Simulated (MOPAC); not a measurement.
# CH3ClFNbS (SMILES [CH3][Nb]([F])(=[S])[Cl]) at PM7, part 2 of 2

MOPAC 23.2.5. The steps go on from the part before.

## Step 3: The doublet cation: the energy at PM7

mol.mop reads:

```
DISP CHARGE=1 UHF 1SCF PM7 THREADS=1 AUX(PRECISION=6)
CH3ClFNbS

C -0.890302 1 -0.169794 1 0.573342 1
Nb 0.965024 1 0.078258 1 -0.368183 1
F 1.983658 1 -1.418863 1 -0.028240 1
S 0.282189 1 -0.291294 1 -2.389443 1
Cl 1.369533 1 2.394797 1 -0.433325 1
H -1.326794 1 -1.199936 1 0.476974 1
H -0.825813 1 0.008652 1 1.683460 1
H -1.690675 1 0.528800 1 0.212606 1
```

The run is started by

```bash
$ mopac mol.mop
```

mol.out:

```text
MOPAC v23.2.5
PM7 CALCULATION RESULTS

 *  PM7        - The PM7 Hamiltonian to be used
 *  UHF        - UNRESTRICTED HARTREE-FOCK CALCULATION
 *
 *
 *
 *                 CHARGE ON SYSTEM = +1
 *
 *
 *
 *  1SCF       - DO 1 SCF AND THEN STOP
 *  THREADS=1  - MULTI-THREADING NOT USED
 *  AUX        - OUTPUT AUXILIARY INFORMATION
 *  DISP       - PRINT DISPERSION AND HYDROGEN BOND ENERGIES
DISP CHARGE=1 UHF 1SCF PM7 THREADS=1 AUX(PRECISION=6)
 CH3ClFNbS

   ATOM   CHEMICAL          X               Y               Z
  NUMBER   SYMBOL      (ANGSTROMS)     (ANGSTROMS)     (ANGSTROMS)

     1       C         -0.89030200  *  -0.16979400  *   0.57334200  *
     2      Nb          0.96502400  *   0.07825800  *  -0.36818300  *
     3       F          1.98365800  *  -1.41886300  *  -0.02824000  *
     4       S          0.28218900  *  -0.29129400  *  -2.38944300  *
     5      Cl          1.36953300  *   2.39479700  *  -0.43332500  *
     6       H         -1.32679400  *  -1.19993600  *   0.47697400  *
     7       H         -0.82581300  *   0.00865200  *   1.68346000  *
     8       H         -1.69067500  *   0.52880000  *   0.21260600  *

          CARTESIAN COORDINATES

    NO.       ATOM           X           Y           Z

     1         C         -0.8903     -0.1698      0.5733
     2        Nb          0.9650      0.0783     -0.3682
     3         F          1.9837     -1.4189     -0.0282
     4         S          0.2822     -0.2913     -2.3894
     5        Cl          1.3695      2.3948     -0.4333
     6         H         -1.3268     -1.1999      0.4770
     7         H         -0.8258      0.0087      1.6835
     8         H         -1.6907      0.5288      0.2126

           Empirical Formula: C H3 Nb F S Cl  =     8 atoms

      MOLECULAR POINT GROUP   :   C1

          UHF CALCULATION, NO. OF ALPHA ELECTRONS =   16
                           NO. OF BETA  ELECTRONS =   15

 ALL CONVERGERS ARE NOW FORCED ON
 SHIFT=10, PULAY ON, CAMP-KING ON
 AND ITERATION COUNTER RESET

 -------------------------------------------------------------------------------
 DISP CHARGE=1 UHF 1SCF PM7 THREADS=1 AUX(PRECISION=6)
 CH3ClFNbS

     1SCF WAS SPECIFIED, SO BFGS WAS NOT USED
     SCF FIELD WAS ACHIEVED

                              PM7 CALCULATION

          FINAL HEAT OF FORMATION =        108.23644 KCAL/MOL =     452.86127 KJ/MOL

          TOTAL ENERGY            =     -27714.22971 KCAL/MOL = ELECTRONIC ENERGY + CORE-CORE REPULSION
          ENERGY OF ATOMS         =      27823.07506 KCAL/MOL
                              SUM =        108.84536 KCAL/MOL
          DISPERSION ENERGY       =         -0.60892 KCAL/MOL
                              SUM =        108.23644 KCAL/MOL = FINAL HEAT OF FORMATION

          TOTAL ENERGY            =      -1201.80275 EV
          ELECTRONIC ENERGY       =      -3126.65094 EV
          CORE-CORE REPULSION     =       1924.84819 EV
          COSMO AREA              =        159.09 SQUARE ANGSTROMS
          COSMO VOLUME            =        177.74 CUBIC ANGSTROMS

          IONIZATION POTENTIAL    =         15.216980 EV
          ALPHA SOMO LUMO (EV)    =        -15.398 -6.218
          BETA  SOMO LUMO (EV)    =        -15.217 -9.376
          NO. OF ALPHA ELECTRONS  =         16
          NO. OF BETA  ELECTRONS  =         15
          MOLECULAR WEIGHT        =        194.4525         POINT GROUP:  C1

          MOLECULAR DIMENSIONS (Angstroms)

            Atom       Atom       Distance
            H     6   Cl     5     4.58486
            H     8    F     3     4.10944
            H     7    S     4     3.87818

          SCF CALCULATIONS        =          1

          WALL-CLOCK TIME         =      1.742 SECONDS
          COMPUTATION TIME        =      1.732 SECONDS

   ATOM   CHEMICAL          X               Y               Z
  NUMBER   SYMBOL      (ANGSTROMS)     (ANGSTROMS)     (ANGSTROMS)

     1       C         -0.89030200  *  -0.16979400  *   0.57334200  *
     2      Nb          0.96502400  *   0.07825800  *  -0.36818300  *
     3       F          1.98365800  *  -1.41886300  *  -0.02824000  *
     4       S          0.28218900  *  -0.29129400  *  -2.38944300  *
     5      Cl          1.36953300  *   2.39479700  *  -0.43332500  *
     6       H         -1.32679400  *  -1.19993600  *   0.47697400  *
     7       H         -0.82581300  *   0.00865200  *   1.68346000  *
     8       H         -1.69067500  *   0.52880000  *   0.21260600  *

                             CARTESIAN COORDINATES

   1    C       -0.890302000    -0.169794000     0.573342000
   2   Nb        0.965024000     0.078258000    -0.368183000
   3    F        1.983658000    -1.418863000    -0.028240000
   4    S        0.282189000    -0.291294000    -2.389443000
   5   Cl        1.369533000     2.394797000    -0.433325000
   6    H       -1.326794000    -1.199936000     0.476974000
   7    H       -0.825813000     0.008652000     1.683460000
   8    H       -1.690675000     0.528800000     0.212606000

           Empirical Formula: C H3 Nb F S Cl  =     8 atoms

      MOLECULAR POINT GROUP   :   C1

          ALPHA EIGENVALUES
 -44.06989 -31.06366 -30.36108 -29.55671 -21.62085 -20.63124 -20.39192 -19.59192
 -19.16135 -18.18072 -17.29920 -16.54505 -16.43904 -15.89398 -15.47712 -15.39789
  -6.21806  -6.00029  -5.45108  -5.03489  -4.87454  -4.74327  -4.37371  -4.25702
  -3.77560  -3.33634  -1.31185   0.14049   0.21851   1.19511   6.05386   6.09013
   6.19618  64.68661  64.69897  65.28889  65.51450  65.88776

           BETA EIGENVALUES
 -44.01360 -29.87908 -29.35879 -28.54390 -21.48367 -20.64878 -20.30349 -19.57883
 -19.13686 -18.09208 -16.77330 -16.47730 -16.27386 -15.61307 -15.21698  -9.37601
  -6.21591  -5.55675  -5.24179  -4.92235  -4.62704  -4.53088  -4.27426  -4.14044
  -3.73234  -3.28874  -1.26242   0.14033   0.21662   1.19392   5.93079   5.99129
   6.10358  64.82181  64.82526  65.47034  65.58373  65.98416

              NET ATOMIC CHARGES AND DIPOLE CONTRIBUTIONS

  ATOM NO.   TYPE          CHARGE      No. of ELECS.   s-Pop       p-Pop       d-Pop
    1          C          -0.584123        4.5841     1.06800     3.51612
    2         Nb           0.813407        4.1866     0.93803     0.00546     3.24311
    3          F          -0.306742        7.3067     1.94752     5.35922
    4          S           0.414220        5.5858     1.90946     3.64317     0.03315
    5         Cl          -0.047735        7.0477     1.98114     5.06106     0.00553
    6          H           0.238547        0.7615     0.76145
    7          H           0.243992        0.7560     0.75601
    8          H           0.228434        0.7716     0.77157
 DIPOLE           X         Y         Z       TOTAL
 POINT-CHG.    -4.959    -0.354    -2.007     5.361
 HYBRID         0.449    -0.077     0.633     0.779
 SUM           -4.510    -0.431    -1.374     4.734

          ATOMIC ORBITAL ELECTRON POPULATIONS

     Atom    s        px        py        pz      x^2-y^2     xz        z^2       yz        xy
    1  C   1.06800   1.13095   1.19678   1.18840
    2 Nb   0.93803   0.00164   0.00174   0.00207   0.67104   0.79508   0.70881   0.58226   0.48591
    3  F   1.94752   1.82091   1.71190   1.82642
    4  S   1.90946   1.51481   0.94632   1.18203   0.00183   0.00894   0.01585   0.00539   0.00114
    5 Cl   1.98114   1.89262   1.49056   1.67788   0.00303   0.00018   0.00125   0.00035   0.00072
    6  H   0.76145
    7  H   0.75601
    8  H   0.77157

                    (SZ)    =    0.500000
                    (S**2)  =    0.765816

          ATOMIC ORBITAL SPIN POPULATIONS

    Atom   Total    s     px     py     pz   x^2-y^2  xz     z^2    yz     xy
         Atomic
    1  C  0.0035  0.001  0.002  0.000  0.001
    2 Nb -0.0735 -0.005 -0.000  0.000 -0.000 -0.013 -0.018 -0.024 -0.004 -0.008
    3  F  0.0203  0.000  0.001  0.007  0.013
    4  S  0.8042  0.011  0.034  0.733  0.024  0.000 -0.000  0.003  0.000  0.000
    5 Cl  0.2475  0.001  0.005  0.045  0.196 -0.000 -0.000  0.000 -0.000  0.000
    6  H -0.0004 -0.000
    7  H -0.0012 -0.001
    8  H -0.0002 -0.000

 *                    *
 * JOB ENDED NORMALLY *
 *                    *

 TOTAL JOB TIME:             1.76 SECONDS

 == MOPAC DONE ==
```

It took 2.1 s on 1 thread of Arm Neoverse N1, shared host.

## Step 4: Results

What follows sums up all 2 parts.

Level: PM7.

```
                                          quantity            value
                     run 2, PM7: heat of formation  -112.7 kcal/mol
            run 2, PM7: lowest harmonic wavenumber          85 cm⁻¹
           run 2, PM7: highest harmonic wavenumber        2704 cm⁻¹
                     run 2, PM7: zero-point energy     102.1 kJ/mol
                      doublet cation: total energy     -44.16544 Eh
        doublet cation: HOMO energy (over α and β)        -15.22 eV
        doublet cation: LUMO energy (over α and β)         -9.38 eV
                 doublet cation: dispersion energy     -2.55 kJ/mol
                 doublet cation: heat of formation   108.2 kcal/mol
                              doublet cation: ⟨S²⟩            0.766
vertical ionisation energy (to the doublet cation)         9.580 eV
```

**Reading.** Removing an electron at fixed nuclei costs 9.58 eV (221 kcal/mol). All 18 modes (run 2, PM7) are real, so the shape is a minimum at this level.
